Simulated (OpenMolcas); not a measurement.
**Yb³⁺ with 6 ligands (water): CASSCF and CASPT2 levels and susceptibility**

Aim: the ligand-field states of Yb³⁺ in this surrounding, its lowest levels with spin-orbit coupling and its magnetic susceptibility.

Method: state-averaged CASSCF and CASPT2, spin-orbit coupling by RASSI with atomic mean-field integrals. Code: OpenMolcas 26.06.

### Step 1. The system

```
Species                           : Yb³⁺ (ytterbium, Z = 70, 67 electrons)
Basis                             : ANO-RCC-VDZP [7s6p4d2f1g], 212 functions with the ligands
Scalar Hamiltonian                : DKH2, point nucleus
Inactive shells                   : 1s 2s 2p 3s 3p 3d 4s 4p 4d 5s 5p of the metal, and all ligand shells
Active space                      : 13 electrons in 7 orbitals (4f)
Some configurations of this space : 4f¹³
Orbitals                          : optimised for the highest spin of each parity, averaged over all roots
```

Outer shells as boxes (Hund's rule):

4f13
```
4f [↑↓][↑↓][↑↓][↑↓][↑↓][↑↓][↑ ]
```

Yb³⁺ is taken with 6 ligands (water) in octahedron coordination (Th) at 2.37 Å. Ligand basis ANO-RCC-VDZP. The distances are assumed, not relaxed.

```xyz
19

Yb    0.0000    0.0000    0.0000
O     2.3700    0.0000    0.0000
H     2.9470    0.7797    0.0000
H     2.9470   -0.7797    0.0000
O     0.0000    2.3700    0.0000
H     0.0000    2.9470    0.7797
H     0.0000    2.9470   -0.7797
O    -2.3700    0.0000    0.0000
H    -2.9470    0.7797    0.0000
H    -2.9470   -0.7797    0.0000
O     0.0000   -2.3700    0.0000
H     0.0000   -2.9470    0.7797
H     0.0000   -2.9470   -0.7797
O     0.0000    0.0000    2.3700
H     0.7797    0.0000    2.9470
H    -0.7797    0.0000    2.9470
O     0.0000    0.0000   -2.3700
H     0.7797    0.0000   -2.9470
H    -0.7797    0.0000   -2.9470
```

The work runs as a chain of OpenMolcas steps in one folder; each step below is one input file. Labels, J, g values, rates, χT and fits are worked out afterwards by a script from the matrices that RASSI stores.

### Step 2. GATEWAY and SEWARD: basis and integrals

File a.inp:

```
&GATEWAY
Coord
19

Yb 0.0 0.0 0.0
O 2.370000 0.000000 0.000000
H 2.946978 0.779741 0.000000
H 2.946978 -0.779741 0.000000
O 0.000000 2.370000 0.000000
H 0.000000 2.946978 0.779741
H 0.000000 2.946978 -0.779741
O -2.370000 0.000000 0.000000
H -2.946978 0.779741 0.000000
H -2.946978 -0.779741 0.000000
O 0.000000 -2.370000 0.000000
H 0.000000 -2.946978 0.779741
H 0.000000 -2.946978 -0.779741
O 0.000000 0.000000 2.370000
H 0.779741 0.000000 2.946978
H -0.779741 0.000000 2.946978
O 0.000000 0.000000 -2.370000
H 0.779741 0.000000 -2.946978
H -0.779741 0.000000 -2.946978
Basis=Yb.ANO-RCC-VDZP,H.ANO-RCC-VDZP,O.ANO-RCC-VDZP
Group=XYZ
NoMove
AngMom=0.0 0.0 0.0
AMFI
RICD
&SEWARD
```

Run with:

```console
$ OMP_NUM_THREADS=1 MOLCAS_MEM=2457 MOLCAS_PROJECT=a pymolcas a.inp > a.log
```

Standard output:

```text
Basis set label: YB.ANO-RCC...7S6P4D2F1G.

      Electronic valence basis set:
      ------------------
      Associated Effective Charge  70.000000 au
      Associated Actual Charge     70.000000 au
      Nuclear Model: Point charge

      Shell  nPrim  nBasis  Cartesian Spherical Contaminant
         s      25       7        X
         p      22       6        X
         d      15       4                 X
         f      11       2                 X
         g       4       1                 X
                  Relativistic Douglas-Kroll-Hess integrals:
                    - DKH order of Hamiltonian: 2
                    - DKH order of Properties : 0
                  Atomic mean-field integrals
```

### Step 3. Reference wave functions, doublets of odd parity, 7 roots

File a.inp:

```
&RASSCF
FileOrb=start.orb
Symmetry=2
Spin=2
nActEl=13 0 0
Inactive=30 27
Ras2=0 7
CIRoot=7 7 1
SDav=7
CIMx=300
Iter=150 100
PrWF=0.3
OrbListing=Nothing
MaxOrb=0
LevShft=1.0
>>> COPY $Project.JobIph JOB001
```

start.orb holds start orbitals that the driver prepared beforehand, or those of the step before.

Standard output, shortened:

```text
[...]
      Number of active orbitals                  7
[...]
      Spin quantum number                      0.5
[...]
      Active orbitals                            0   7
[...]
      Number of CSFs                             7
      Number of root(s) required                 7
[...]
      Convergence after 16 iterations
[...]
      Natural orbitals and occupation numbers for root  1
      sym 2:   2.000000   2.000000   1.000000   2.000000   2.000000   2.000000   2.000000
      Natural orbitals and occupation numbers for root  2
      sym 2:   1.000000   2.000000   2.000000   2.000000   2.000000   2.000000   2.000000
      Natural orbitals and occupation numbers for root  3
      sym 2:   2.000000   2.000000   1.000000   2.000000   2.000000   2.000000   2.000000
::    RASSCF root number  1 Total energy: -14502.39105561
::    RASSCF root number  2 Total energy: -14502.39105561
::    RASSCF root number  3 Total energy: -14502.39105561
::    RASSCF root number  4 Total energy: -14502.38986004
::    RASSCF root number  5 Total energy: -14502.38986004
::    RASSCF root number  6 Total energy: -14502.38986004
::    RASSCF root number  7 Total energy: -14502.38946940
```

### Step 4. State interaction with spin-orbit coupling

File a.inp:

```
&RASSI
NrOfJobIphs=1 7
1 2 3 4 5 6 7
IphNames
JOB001
EJob
SpinOrbit
DIPRint=1.0
SOCoupling=1000.0
Subsets=2
Property=9
'ANGMOM' 1 'ANGMOM' 2 'ANGMOM' 3 'MLTPL  1' 1 'MLTPL  1' 2 'MLTPL  1' 3
'AMFI' 1 'AMFI' 2 'AMFI' 3
SOProperty=3
'ANGMOM' 1 'ANGMOM' 2 'ANGMOM' 3
```

Run with:

```console
$ OMP_NUM_THREADS=1 MOLCAS_MEM=2457 MOLCAS_PROJECT=a pymolcas a.inp > a.log
```

Standard output, shortened:

```text
SPIN-FREE ENERGIES:
  (Shifted by EMIN (a.u.) =     -14502.3910556052)
 SF State       Relative EMIN(au)   Rel lowest level(eV)    D:o, cm**(-1)
     1             0.0000000000        0.0000000000              0.0000
     2             0.0000000000        0.0000000000              0.0000
     3             0.0000000000        0.0000000000              0.0000
     4             0.0011955624        0.0325329115            262.3956
     5             0.0011955624        0.0325329115            262.3956
     6             0.0011955624        0.0325329115            262.3956
     7             0.0015862040        0.0431628097            348.1315
     Dipole printing threshold changed to   1.00000000E+00
Eigenvalues of complex Hamiltonian:
   -----------------------------------
  (Shifted by EMIN (a.u.) =     -14502.3910556052)
 SO State       Relative EMIN(au)   Rel lowest level(eV)    D:o, cm**(-1)
     1            -0.0204086469        0.0000000000              0.0000
     2            -0.0204086469        0.0000000000              0.0000
     3            -0.0196690141        0.0201264341            162.3306
     4            -0.0196690141        0.0201264341            162.3306
     5            -0.0196690141        0.0201264335            162.3306
     6            -0.0196690141        0.0201264335            162.3306
     7            -0.0189925857        0.0385329902            310.7895
     8            -0.0189925857        0.0385329902            310.7895
     9             0.0276732639        1.3083754469          10552.7597
    10             0.0276732639        1.3083754463          10552.7596
    11             0.0276732639        1.3083754469          10552.7597
[...]
```

These steps: 26 s of run time, 1 thread of Arm Neoverse V2, shared host.

States without spin-orbit coupling:

```
state  degeneracy  E (cm-1)
  2T1           3         0
  2T2           3       262
  2A2           1       348
```

With spin-orbit coupling:

```
E (cm-1)  Degeneracy  Label  2S+1               g
     0.0           2     Γ6     2  2.62 2.62 2.62
   162.3           4     Γ8     2                
   310.8           2     Γ7     2  3.38 3.38 3.38
   10553           4     Γ8     2                
   10749           2     Γ7     2  1.42 1.42 1.42
```

Principal g values are given for doublets only; a zero marks a field direction without first-order Zeeman splitting.

Powder χT (cm³ K/mol): 0.68 at 2 K, 0.73 at 5 K, 0.81 at 10 K, 0.97 at 20 K, 1.45 at 50 K, 2.01 at 100 K, 2.27 at 150 K, 2.39 at 200 K, 2.45 at 250 K, 2.49 at 300 K.

The orbitals of the open shell are 100 to 100 % metal; the Mulliken charge of the metal is +2.73 e.

### Step 5. CASPT2: IPEA 0.25, imaginary shift 0.1 (closed shells correlated: 5s 5p of the metal, with ligand shells; the Frozen line counts the rest)

File a.inp:

```
>>> COPY JOB001 $Project.JobIph
&CASPT2
Multistate=7 1 2 3 4 5 6 7
NoMult
Frozen=17 12
IPEA=0.25
Imaginary=0.1
MaxIter=60
WThr=0.0 0.3 0.05
PrWF=0.5
NoMix
```

Standard output:

```text
Orbital specifications:
      -----------------------

      Symmetry species                           1   2
                                                ag  au
      Frozen orbitals                           17  12
      Inactive orbitals                         13  15
      Active orbitals                            0   7
      Secondary orbitals                        78  70
      Deleted orbitals                           0   0
      Number of basis functions                108 104
Type of calculation                        SS-CASPT2
      Fock operator                              state-specific
      IPEA shift                                 0.25
      Real shift                                 0.00
      Imaginary shift                            0.10
      The input orbitals will be transformed to quasi-canonical
Reference energy:      -14502.3910556052
      E2 (Non-variational):      -2.1333465210
      Shift correction:          -0.0012969705
      E2 (Variational):          -2.1346434915
      Total energy:          -14504.5256990967
      Residual norm:              0.0000008212
      Reference weight:           0.68161
      Contributions to the CASPT2 correlation energy
      Active & Virtual Only:         -0.4775381630
      One Inactive Excited:          -0.2283379174
      Two Inactive Excited:          -1.4274704405
Reference energy:      -14502.3910556051
      E2 (Non-variational):      -2.1332679815
      Shift correction:          -0.0012966261
      E2 (Variational):          -2.1345646076
      Total energy:          -14504.5256202127
      Residual norm:              0.0000006791
      Reference weight:           0.68164
      Contributions to the CASPT2 correlation energy
      Active & Virtual Only:         -0.4775078232
      One Inactive Excited:          -0.2282779191
      Two Inactive Excited:          -1.4274822391
::    CASPT2 Root  1     Total energy: -14504.52569910
::    CASPT2 Root  2     Total energy: -14504.52562021
::    CASPT2 Root  3     Total energy: -14504.52563469
::    CASPT2 Root  4     Total energy: -14504.52391659
::    CASPT2 Root  5     Total energy: -14504.52391176
::    CASPT2 Root  6     Total energy: -14504.52373749
::    CASPT2 Root  7     Total energy: -14504.52283852
```

This run: 60 s of run time, 1 thread of Arm Neoverse V2, shared host.

SS-CASPT2: lowest energy less the reference's lowest, -2.1346 hartree; reference weights 0.682.

States without spin-orbit coupling:

```
state  degeneracy  E (cm-1)
  2T1           3         0
  2T2           3       394
  2A2           1       617
```

With spin-orbit coupling:

| E (cm-1) | Degeneracy | Label | 2S+1 | g |
| --- | --- | --- | --- | --- |
| 0 | 2 | Γ6 | 2 | 2.63 2.63 2.63 |
| 240 | 4 | Γ8 | 2 |  |
| 520 | 2 | Γ7 | 2 | 3.38 3.38 3.38 |
| 10600 | 4 | Γ8 | 2 |  |
| 10940 | 2 | Γ7 | 2 | 1.41 1.41 1.41 |

Powder χT (cm³ K/mol): 0.67 at 2 K, 0.70 at 5 K, 0.76 at 10 K, 0.87 at 20 K, 1.20 at 50 K, 1.68 at 100 K, 2.01 at 150 K, 2.20 at 200 K, 2.31 at 250 K, 2.38 at 300 K.

### Step 6. The methods side by side

A. CASSCF
B. SS-CASPT2, IPEA 0.25, imaginary shift 0.1 (closed shells correlated: 5s 5p of the metal, with ligand shells; the Frozen line counts the rest)

```
method  ground state  first state of that spin (cm-1)  first gap with spin-orbit (cm-1)  χT at 300 K
     A           2T1                        2T2 262.4                             162.3         2.49
     B           2T1                        2T2 394.2                             242.6         2.38
```

### Step 7. What came out

```
                                            quantity                                                                                                                                          value
                                              method  SS-CASPT2, IPEA 0.25, imaginary shift 0.1 (closed shells correlated: 5s 5p of the metal, with ligand shells; the Frozen line counts the rest)
                              spin-free ground state                                                                                                                2T1, 3-fold in its orbital part
first state of the same spin within the active space                                                                                                                                2T2 at 394 cm⁻¹
                                        lowest level                                                                                                                2-fold Γ6, g = 2.63, 2.63, 2.63
                                          next level                                                                                                                                     242.6 cm⁻¹
                                         χT at 300 K                                                                                                                                 2.38 cm³ K/mol
                           effective moment at 300 K                                                                                                                                        4.36 μB
```

Cost by method:

```
                                              method  time of its own steps  time with the reference
                                           A. CASSCF                   26 s                     26 s
B. SS-CASPT2, IPEA 0.25, imaginary shift 0.1, +5s 5p                   60 s                     87 s
```

Times are of one thread on a shared host.

In words: The spin-free ground state (2T1) is 3-fold and keeps the highest spin of the shell. CASPT2 does not keep the components of a term degenerate, and the means are used.
